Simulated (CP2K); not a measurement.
# GFN1-xTB run of CH2AlFO (SMILES [F][Al]1[CH2][O]1)

Aim: the vertical electron affinity of CH2AlFO at GFN1-xTB, from 2 runs. The job is set up through an ASE script.

Program for the calculation: CP2K 2026.2.

1 further run of the same task is left out (it didn't finish).

## (1) The system as given

The species is CH2AlFO (6 atoms), meant as a singlet with charge 0. As SMILES, `[F][Al]1[CH2][O]1`. Geometry: a GFN2-xTB relaxation, a rough one for these elements and not checked as a minimum.

Bond lengths: F1–Al2 1.642 Å, Al2–C3 1.893 Å, Al2–O4 1.671 Å, C3–H5 1.084 Å, C3–H6 1.083 Å. Angles: F1–Al2–C3 163.1°, F1–Al2–O4 144.8°, C3–Al2–O4 52.2°, Al2–C3–H5 124.0°, Al2–C3–H6 124.3°, H5–C3–H6 111.7°. A long bond or contact: C3–O4 1.580 Å.

## (2) Energy and forces at GFN1-xTB

molecule.xyz

```xyz
6

F     -0.387130    -2.587860     0.665090
Al    -0.237570    -1.021740     0.196360
C      0.368410     0.761680     0.005960
O     -0.883490     0.183320    -0.764930
H      1.101530     1.077380    -0.726740
H      0.038240     1.587220     0.624260
```

job.py

```python
import numpy as np
from ase.io import read
from ase.calculators.cp2k import CP2K

atoms = read("molecule.xyz")
atoms.set_cell([12.0, 14.2, 11.4])
atoms.center()
inp = """
&FORCE_EVAL
   METHOD QUICKSTEP
   &DFT
      &QS
         METHOD XTB
         EPS_DEFAULT 1.0E-10
         &XTB
            GFN_TYPE 1
            CHECK_ATOMIC_CHARGES F
         &END XTB
      &END QS
      &POISSON
         PERIODIC NONE
         POISSON_SOLVER ANALYTIC
      &END POISSON
      &SCF
         SCF_GUESS ATOMIC
         EPS_SCF 1.0E-06
         MAX_SCF 80
         &DIAGONALIZATION
            ALGORITHM STANDARD
         &END DIAGONALIZATION
         &MIXING
            METHOD BROYDEN_MIXING
            ALPHA 0.3
            NBUFFER 8
         &END MIXING
      &END SCF
      &PRINT
         &MOMENTS
            PERIODIC F
            REFERENCE COM
            MAX_MOMENT 1
         &END MOMENTS
         &MO ON
            ENERGIES T
            OCCUPATION_NUMBERS T
            NDIGITS 6
            &EACH
               QS_SCF 0
            &END EACH
            ADD_LAST NUMERIC
         &END MO
         &HIRSHFELD OFF
         &END HIRSHFELD
      &END PRINT
   &END DFT
   &SUBSYS
   &END SUBSYS
&END FORCE_EVAL
"""
calculator = CP2K(command="cp2k.psmp -s", label="molecule", inp=inp, basis_set=None, basis_set_file=None, potential_file=None, pseudo_potential=None, xc=None, cutoff=None, max_scf=None, charge=None, uks=False,
            force_eval_method=None, print_level="LOW", poisson_solver=None, stress_tensor=False)
atoms.calc = calculator
e = atoms.get_potential_energy()
f = atoms.get_forces()
print(f"energy = {e:.6f} eV")
print("forces (eV/angstrom):")
for s, v in zip(atoms.get_chemical_symbols(), f):
    print(f"{s:2s} {v[0]:10.5f} {v[1]:10.5f} {v[2]:10.5f}")
```

Run with:

```
$ OMP_NUM_THREADS=1 python job.py
```

Log:

```text
energy = -389.833584 eV
forces (eV/angstrom):
F    -0.23492    0.08070   -0.21562
Al    1.02067    0.10804    0.76702
C    -0.61873   -1.02432   -0.13592
O    -0.41955    0.47403   -0.49944
H     0.25103    0.12133   -0.10882
H     0.00152    0.24022    0.19278
```

molecule.out, shortened:

```text
CP2K| version string:                                       CP2K version 2026.2
[...]
 GLOBAL| Method name                                                        CP2K
[...]
 GLOBAL| Run type                                                   ENERGY_FORCE
[...]
 *** WARNING in qs_kind_types.F:2330 :: Information provided in the input ***
 *** file regarding BASIS for KIND <F> will be ignored!                   ***
 *** WARNING in qs_kind_types.F:2330 :: Information provided in the input ***
 *** file regarding BASIS for KIND <Al> will be ignored!                  ***
 *** WARNING in qs_kind_types.F:2330 :: Information provided in the input ***
 *** file regarding BASIS for KIND <C> will be ignored!                   ***
 *** WARNING in qs_kind_types.F:2330 :: Information provided in the input ***
 *** file regarding BASIS for KIND <O> will be ignored!                   ***
 *** WARNING in qs_kind_types.F:2330 :: Information provided in the input ***
 *** file regarding BASIS for KIND <H> will be ignored!                   ***
[...]
                             - Atoms:                                          6
[...]
                             - Spherical basis functions:                     25
[...]
 Number of electrons:                                                         22
[...]
     1 NoMix/Diag. 0.30E+00    0.0     1.60467181       -14.0368108242 -1.40E+01
[...]
    45 Broy./Diag. 0.30E+00    0.0     0.00000044       -14.3261208070  8.87E-07
  *** SCF run converged in    45 steps ***
[...]
 TB_DIPOLE| Moment [Debye]          2.51368675       1.08215271       1.57706660
 TB_DIPOLE| Derivative [a.u.]       0.00000000       0.00000000       0.00000000
[...]
 ENERGY| Total FORCE_EVAL ( QS ) energy [hartree]            -14.326121215328033
[...]
```

It took 0.74 s on 1 thread of Arm Neoverse V2, shared host.

## (3) The doublet anion at the same level

molecule.xyz is that of step 2.

job.py

```python
import numpy as np
from ase.io import read
from ase.calculators.cp2k import CP2K

atoms = read("molecule.xyz")
atoms.set_cell([12.0, 14.2, 11.4])
atoms.center()
cp2k_input = """
&FORCE_EVAL
    METHOD QS
    &DFT
        CHARGE -1
        MULTIPLICITY 2
        SPIN_POLARIZED T
        &QS
            METHOD XTB
            EPS_DEFAULT 1.0E-10
            &XTB
                GFN_TYPE 1
                CHECK_ATOMIC_CHARGES F
            &END XTB
        &END QS
        &POISSON
            PERIODIC NONE
            POISSON_SOLVER ANALYTIC
        &END POISSON
        &SCF
            SCF_GUESS ATOMIC
            EPS_SCF 1.0E-06
            MAX_SCF 40
            &OT ON
                MINIMIZER DIIS
                PRECONDITIONER FULL_ALL
            &END OT
            &OUTER_SCF
                EPS_SCF 1.0E-06
                MAX_SCF 8
            &END OUTER_SCF
        &END SCF
        &PRINT
            &MOMENTS
                PERIODIC F
                REFERENCE COM
                MAX_MOMENT 1
            &END MOMENTS
            &MO_CUBES
                NLUMO 3
                NHOMO -1
                WRITE_CUBE F
            &END MO_CUBES
            &HIRSHFELD OFF
            &END HIRSHFELD
        &END PRINT
    &END DFT
    &SUBSYS
    &END SUBSYS
&END FORCE_EVAL
"""
calc = CP2K(command="cp2k.psmp -s", label="molecule", inp=cp2k_input, basis_set=None, basis_set_file=None, potential_file=None, pseudo_potential=None, xc=None, cutoff=None, max_scf=None, charge=None, uks=False,
            force_eval_method=None, print_level="LOW", poisson_solver=None, stress_tensor=False)
atoms.calc = calc
print("E / eV:", round(atoms.get_potential_energy(), 6))
forces = atoms.get_forces()
print(np.array2string(forces, precision=5, suppress_small=True))
print("largest force / (eV/A): %.4f" % np.linalg.norm(forces, axis=1).max())
```

Run with:

```
$ OMP_NUM_THREADS=1 python job.py
```

Log:

```text
E / eV: -395.155488
[[-0.73925 -4.05007  0.93386]
 [ 1.26704 -0.93344  1.35203]
 [-0.19874  1.21211 -0.64131]
 [-0.42227  2.66388 -1.32136]
 [ 0.22768  0.46696 -0.38232]
 [-0.13447  0.64055  0.05911]]
largest force / (eV/A): 4.2216
```

molecule.out, shortened:

```text
CP2K| version string:                                       CP2K version 2026.2
[...]
 GLOBAL| Method name                                                        CP2K
[...]
 GLOBAL| Run type                                                   ENERGY_FORCE
[...]
 *** WARNING in qs_kind_types.F:2330 :: Information provided in the input ***
 *** file regarding BASIS for KIND <F> will be ignored!                   ***
 *** WARNING in qs_kind_types.F:2330 :: Information provided in the input ***
 *** file regarding BASIS for KIND <Al> will be ignored!                  ***
 *** WARNING in qs_kind_types.F:2330 :: Information provided in the input ***
 *** file regarding BASIS for KIND <C> will be ignored!                   ***
 *** WARNING in qs_kind_types.F:2330 :: Information provided in the input ***
 *** file regarding BASIS for KIND <O> will be ignored!                   ***
 *** WARNING in qs_kind_types.F:2330 :: Information provided in the input ***
 *** file regarding BASIS for KIND <H> will be ignored!                   ***
[...]
                             - Atoms:                                          6
[...]
                             - Spherical basis functions:                     25
[...]
 Number of electrons:                                                         12
[...]
     1 OT DIIS     0.15E+00    0.0     0.07259890       -14.3233956046 -1.43E+01
[...]
    13 OT DIIS     0.15E+00    0.0     0.00000082       -14.5216976079 -6.06E-10
  *** SCF run converged in    13 steps ***
[...]
 TB_DIPOLE| Moment [Debye]          1.52213029      -0.43094473       1.36301995
 TB_DIPOLE| Derivative [a.u.]       0.00000000       0.00000000       0.00000000
[...]
 ENERGY| Total FORCE_EVAL ( QS ) energy [hartree]            -14.521697607996742
[...]
```

Run time: 0.86 s. Hardware: 1 thread of Arm Neoverse V2, shared host.

## (4) What came out

Level: GFN1-xTB.

| quantity | value |
| --- | --- |
| singlet CH2AlFO: total energy | -14.32612 Eh |
| singlet CH2AlFO: dipole moment (from atomic charges alone) | 3.16 D |
| singlet CH2AlFO: HOMO energy | -11.30 eV |
| singlet CH2AlFO: dispersion energy | -2.92 kJ/mol |
| doublet anion: total energy | -14.52170 Eh |
| doublet anion: HOMO energy (highest over α and β) | -1.88 eV |
| doublet anion: dispersion energy | -2.92 kJ/mol |
| vertical electron affinity (to the doublet anion) | 5.322 eV |

What this shows: At fixed nuclei the extra electron is bound by 5.32 eV (513 kJ/mol). A minimal valence basis can't be trusted even for the sign of an electron affinity. No empirical shift is applied, and without it xTB methods put this difference several eV too high. The dipole (singlet CH2AlFO) comes from point charges on the atoms alone, without atomic dipoles, so it is partial.
